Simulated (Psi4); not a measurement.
# MP2/aug-cc-pVTZ run of GeS (SMILES [S+]#[Ge-])

Aim: the vertical electron affinity of GeS at MP2/aug-cc-pVTZ, from 2 runs. 

Program for the calculation: Psi4 1.11.

### Step 1. The molecule

GeS has 2 atoms, charge 0, and is taken as a singlet. As SMILES, `[S+]#[Ge-]`. The bond length is the measured one.

Bond lengths: S1–Ge2 2.012 Å.

### Step 2. A single-point energy at MP2/aug-cc-pVTZ

ges_ase.py

```python
import numpy as np
from ase.calculators.psi4 import Psi4
from ase import Atoms

a = Atoms(['S', 'Ge'], positions=[
    [0.000000, 0.000000, 0.000000],
    [0.000000, 0.000000, 2.012086],
])
calc = Psi4(atoms=a, method='mp2', basis='aug-cc-pVTZ', memory='1600MB', num_threads=1, charge=0, multiplicity=1, label='psi4-calc', reference='rhf')
calc.psi4.set_options({'puream': True, 'e_convergence': 1e-09, 'd_convergence': 1e-08, 'scf_type': 'pk', 'num_frozen_docc': 14, 'mp2_type': 'conv'})
a.calc = calc

print(f'energy: {a.get_potential_energy():.6f} eV')
```

On the command line:

```sh
python ges_ase.py
```

psi4-calc.dat:

```text
[...]
  Running in c1 symmetry.
[...]
  Nuclear repulsion =  134.655641887593276
[...]
  Multiplicity = 1
[...]
  Nalpha       = 24
  Nbeta        = 24
[...]
    Number of basis functions: 109
[...]
   @RHF iter   1: -2471.83242117817281   -3.35273e+00   1.86088e-02 DIIS/ADIIS
[...]
   @RHF iter  12: -2472.98949786457524   -1.00044e-11   2.34170e-09 DIIS
[...]
    Orbital Energies [Eh]
    ---------------------
    Doubly Occupied:
       1A   -405.276586     2A    -91.939485     3A    -52.182414
       4A    -46.269009     5A    -46.269009     6A    -46.266965
       7A     -8.941852     8A     -7.225541     9A     -6.622012
      10A     -6.621186    11A     -6.621186    12A     -5.198892
      13A     -5.198892    14A     -5.192948    15A     -1.675846
      16A     -1.675846    17A     -1.668105    18A     -1.668045
      19A     -1.668045    20A     -0.928262    21A     -0.584095
      22A     -0.382735    23A     -0.377490    24A     -0.377490
[...]
  @RHF Final Energy: -2472.98949786457524
   => Energetics <=
    Nuclear Repulsion Energy =            134.6556418875932764
    One-Electron Energy =               -3713.6264016443815308
    Two-Electron Energy =                1105.9812618922128422
    Total Energy =                      -2472.9894978645752417
[...]
 Multipole Moments:
 ------------------------------------------------------------------------------------
     Multipole            Electronic (a.u.)      Nuclear  (a.u.)        Total (a.u.)
 ------------------------------------------------------------------------------------
 L = 1.  Multiply by 2.5417464519 to convert [e a0] to [Debye]
 Dipole X            :          0.0000000            0.0000000            0.0000000
 Dipole Y            :         -0.0000000            0.0000000           -0.0000000
 Dipole Z            :          6.8284233           -5.7319003            1.0965230
 Magnitude           :                                                    1.0965230
[...]
	SCS-MP2 Total Energy (a.u.)        : -2473.31385169804116
	SOS-MP2 Total Energy (a.u.)        : -2473.28306036726690
	SCSN-MP2 Total Energy (a.u.)       : -2473.15207609106346
[...]
	SOS-PI-MP2 Total Energy (a.u.)     : -2473.33198745104892
[...]
	MP2 Total Energy (a.u.)            : -2473.32650727580767
[...]
```

On the terminal:

```text
energy: -67302.642354 eV
```

Run time: 31 s. Hardware: 1 thread of Intel Xeon 6975P-C (Granite Rapids), shared host; peak memory 1.3 GiB.

### Step 3. The doublet anion

calc.dat

```
memory 1.6 GB

molecule system {
  -1 2
  S
  Ge 1 2.012086
  symmetry c1
  no_reorient
  no_com
}

set {
  reference uhf
  puream true
  e_convergence 1e-09
  d_convergence 1e-08
  scf_type pk
  num_frozen_docc 14
  mp2_type conv
  maxiter 200
}

result, w = energy("mp2/aug-cc-pVTZ", return_wfn=True)
print_variables()
```

On the command line:

```sh
psi4 calc.dat calc.out -n 1
```

calc.out:

```text
[...]
  Running in c1 symmetry.
[...]
  Nuclear repulsion =  134.655641887593276
[...]
  Multiplicity = 2
[...]
  Nalpha       = 25
  Nbeta        = 24
[...]
    Number of basis functions: 109
[...]
   @UHF iter   1: -2471.69420934729806   -3.21451e+00   1.90963e-02 ADIIS/DIIS
[...]
   @UHF iter  18: -2472.99768425756565   -2.91038e-11   8.54132e-09 DIIS
[...]
   @S^2 Observed:                7.689921696E-01
[...]
    Orbital Energies [Eh]
    ---------------------
    Alpha Occupied:
       1A   -405.031588     2A    -91.714445     3A    -51.937675
       4A    -46.025256     5A    -46.024796     6A    -46.022773
       7A     -8.718929     8A     -6.981825     9A     -6.400904
      10A     -6.399343    11A     -6.398112    12A     -4.956481
      13A     -4.956381    14A     -4.950842    15A     -1.431757
      16A     -1.430405    17A     -1.427826    18A     -1.425642
      19A     -1.423466    20A     -0.718324    21A     -0.386962
      22A     -0.201331    23A     -0.173946    24A     -0.169027
      25A     -0.029471
    Alpha Virtual:
[...]
  @UHF Final Energy: -2472.99768425756565
   => Energetics <=
    Nuclear Repulsion Energy =            134.6556418875932764
    One-Electron Energy =               -3724.8048858036595448
    Two-Electron Energy =                1117.1515596585004459
    Total Energy =                      -2472.9976842575656519
  UHF NO Occupations:
  HONO-2 :   23  A 1.9976792
  HONO-1 :   24  A 1.9937902
[...]
 Multipole Moments:
 ------------------------------------------------------------------------------------
     Multipole            Electronic (a.u.)      Nuclear  (a.u.)        Total (a.u.)
 ------------------------------------------------------------------------------------
 L = 1.  Multiply by 2.5417464519 to convert [e a0] to [Debye]
 Dipole X            :          0.0000000            0.0000000            0.0000000
 Dipole Y            :         -0.0000000            0.0000000           -0.0000000
 Dipole Z            :          6.3894003           -5.7319003            0.6575000
 Magnitude           :                                                    0.6575000
[...]
	SCS-MP2 Total Energy (a.u.)        : -2473.32589640878450
	SOS-MP2 Total Energy (a.u.)        : -2473.29390246529965
	SCSN-MP2 Total Energy (a.u.)       : -2473.16661227916529
[...]
	SOS-PI-MP2 Total Energy (a.u.)     : -2473.34327216658858
[...]
	MP2 Total Energy (a.u.)            : -2473.34051459446482
[...]
```

It took 45 s on 1 thread of Intel Xeon 6975P-C (Granite Rapids), shared host; peak memory 1.3 GiB.

### Step 4. Summary of results

Level: MP2/aug-cc-pVTZ, 14 core orbitals frozen.

| quantity | value |
| --- | --- |
| singlet GeS: total energy | -2473.32651 Eh |
| singlet GeS: HOMO energy (Hartree–Fock orbitals) | -10.27 eV |
| singlet GeS: LUMO energy (Hartree–Fock orbitals) | 0.25 eV |
| singlet GeS: HOMO–LUMO gap (Hartree–Fock orbitals) | 10.52 eV |
| singlet GeS: correlation energy (14 core orbitals frozen) | -337.0 mEh |
| doublet anion: total energy | -2473.34051 Eh |
| doublet anion: HOMO energy (Hartree–Fock orbitals) (highest over α and β) | -0.80 eV |
| doublet anion: LUMO energy (Hartree–Fock orbitals) (lowest over α and β) | 4.21 eV |
| doublet anion: correlation energy (14 core orbitals frozen) | -342.8 mEh |
| doublet anion: ⟨S²⟩ of the reference determinant | 0.769 |
| vertical electron affinity (to the doublet anion) | 0.381 eV |

What this shows: At fixed nuclei the extra electron is bound by 0.38 eV (36.8 kJ/mol).
